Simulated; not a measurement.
# ScBePb3: what a guessed cell relaxes into, part 3 of 3

Aim: relax a trial structure of ScBePb3 and see where it ends.

DFT PBE, scalar-relativistic, plane waves, PAW. Earlier steps stand in the parts before.

## Step 4: Spin check on a coarse mesh

File input.yaml:

```yaml
crystal:
  lattice:
    - [5.1094664698, 0.0, 0.0]
    - [0.0, 5.1094664698, 0.0]
    - [0.0, 0.0, 5.1094664698]
  atoms:
    - { symbol: Sc, position: [0.0, 0.0, 0.0], spin: 1.0 }
    - { symbol: Be, position: [0.5, 0.5, 0.5] }
    - { symbol: Pb, position: [0.5, 0.5, 0.0] }
    - { symbol: Pb, position: [0.0, 0.5, 0.5] }
    - { symbol: Pb, position: [0.5, 0.0, 0.5] }
basis:
  ecutwfc: 420
kpoints:
  mp_grid: { grid: [4, 4, 4] }
hamiltonian:
  xc: pbe
scf:
  occupations: { method: gaussian, width: 0.1 }
  lower_state_search: "off"
output:
  forces: true
  stress: true
  eigenvalues: true
  populations: true
magnetization:
  spin_polarized: true
```

On the command line:

```sh
$ dft run input.yaml --threads 1 --pin off --max-ram 2048MiB --backend cpu --events-out ev --progress --plain --runs-dir out
```

The log of the run, cut to the lines that bear on the results:

```text
[...]
SCF converged after 16 iterations
Magnetization: -0.0000 μB (27.5000 up, 27.5000 down)
Absolute magnetization: 0.0000 μB (∫|ρ↑−ρ↓|, with the PAW one-centre terms)
Spin contamination: 0.0000 ħ² per cell (⟨S²⟩ above its minimum at these occupations)
[...]
        0.000000       0.151147       0.000000
       -0.000000       0.000000       0.151147
  P = ⅓ Tr σ = 0.1511 GPa (1.511 kbar)
--- Band table (eV; the first three rows and the last of 20) ---
[...]
--- Löwdin populations: 5 sites ---
  site symbol       q [e]    m [muB]
     0     Sc     10.2165    -0.0000
     1     Be      0.6214    -0.0000
     2     Pb     14.5688     0.0000
     3     Pb     14.5688     0.0000
     4     Pb     14.5688     0.0000
  spilling = 0.008284 (of n_electrons = 55.000000)
```

Run time: 9.4 s. Hardware: 1 thread of Arm Neoverse V2, shared host; peak memory 0.42 GiB.

By site:

```csv
atom,Löwdin electrons
Sc1,10.22
Be2,0.62
Pb3,14.57
Pb4,14.57
Pb5,14.57
```

The Löwdin counts miss 0.46 of the 55 electrons, which the atomic orbitals do not span, so they are no charges.

The same cell is solved with trial moments on Sc. The largest site moment that stays is 0.00 μB and the cell's total 0.00 μB. The workflow keeps spin only above 0.25 μB on a site, so the next run goes without spin.

## Step 5: Final relaxation

The end of the coarse run is made exact in the group found at a tolerance of 0.06 Å and reduced to its primitive cell.

File input.yaml:

```yaml
crystal:
  lattice:
    - [5.1094664698, 0.0, 0.0]
    - [0.0, 5.1094664698, 0.0]
    - [0.0, 0.0, 5.1094664698]
  atoms:
    - { symbol: Sc, position: [0.0, 0.0, 0.0] }
    - { symbol: Be, position: [0.5, 0.5, 0.5] }
    - { symbol: Pb, position: [0.5, 0.5, 0.0] }
    - { symbol: Pb, position: [0.0, 0.5, 0.5] }
    - { symbol: Pb, position: [0.5, 0.0, 0.5] }
basis:
  ecutwfc: 420
kpoints:
  mp_grid: { grid: [8, 8, 8] }
hamiltonian:
  xc: pbe
scf:
  occupations: { method: gaussian, width: 0.1 }
output:
  forces: true
  stress: true
  eigenvalues: true
relax:
  adjacent_minimum: "off"
  f_tol: 0.01
  max_steps: 80
  cell: { stress_tol: 0.05 }
```

On the command line:

```sh
$ dft run input.yaml --threads 1 --pin off --max-ram 2048MiB --backend cpu --events-out ev --progress --plain --runs-dir out
```

The log of the run, cut to the lines that bear on the results:

```text
Warning: RAYON_NUM_THREADS=1 ignored (pool sized by the plan → 1); use --threads N
[...]
[... 5 set-up lines as earlier in the session ...]
[...]
Crystal: 5 atoms, lattice volume = 133.391 Å³
[...]
  cell:  # Å, volume = 132.9214 Å³
    - [5.103462856735215, 6.419766481290786e-35, 0.0]
    - [-1.925929944387236e-34, 5.103462856735215, 7.222237291452134e-35]
    - [1.925929944387236e-34, 7.222237291452134e-35, 5.103462856735215]
  atoms:
    - { symbol: Sc, position: [-1.303562272833528e-35, -6.596339211928695e-36, 7.85278477610559e-37] }
    - { symbol: Be, position: [0.5, 0.5, 0.5] }
    - { symbol: Pb, position: [0.5, 0.5, 1.5705569552211194e-36] }
    - { symbol: Pb, position: [8.16689616714981e-36, 0.5, 0.5] }
    - { symbol: Pb, position: [0.5, -5.025782256707576e-36, 0.5] }
```

Wall time 24 s (1 thread of Arm Neoverse V2, shared host); peak memory 0.45 GiB.

Step by step:

| step | E - E(step 1) (eV/cell) | largest force component (eV/Å) | pressure (GPa) | volume (Å³) |
| --- | --- | --- | --- | --- |
| 1 | 0.0000 | 0.0000 | -0.11 | 133.39 |
| 2 | -0.0002 | 0.0000 | 0.05 | 132.92 |
| 3 | -0.0001 | 0.0000 | 0.05 | 132.92 |

Step 1 is the start. Step 3 repeats the geometry before it on a plane-wave basis chosen anew for that cell, so its energy need not be comparable with the rows above.

|  | before | after | change |
| --- | --- | --- | --- |
| a (Å) | 5.109 | 5.103 | -0.1 % |
| b (Å) | 5.109 | 5.103 | -0.1 % |
| c (Å) | 5.109 | 5.103 | -0.1 % |
| volume (Å³/atom) | 26.68 | 26.58 | -0.4 % |
| shortest distance (Å) | 2.555 | 2.552 | -0.1 % |
| space group (0.01 Å) | Pm-3m | Pm-3m | same |

The run keeps the 48 symmetry operations of the start, so it could not have lowered the symmetry.

## Step 6: What came out

This closing draws on all 3 parts. Changes of volume or cell count from the first structure of part 1.

| quantity | value |
| --- | --- |
| symmetry at the end (tolerance 0.05 Å) | space group Pm-3m (No. 221) |
| conventional cell | a = 5.103 Å, b = 5.103 Å, c = 5.103 Å, α = 90.00°, β = 90.00°, γ = 90.00° |
| volume | 26.58 Å³/atom |
| energy over the elements | +0.38 eV/atom |
| gap on the mesh | none (metal) |

In words: The space group Pm-3m (No. 221) is kept, and the volume per atom grows by 35.4 % from the first guess. The formation energy is positive, so the separate elements lie lower. No finished test with a distortion of lower symmetry is shown, so the end may be a saddle point. Spin-orbit coupling is left out for Pb. Other magnetic orders were not searched.
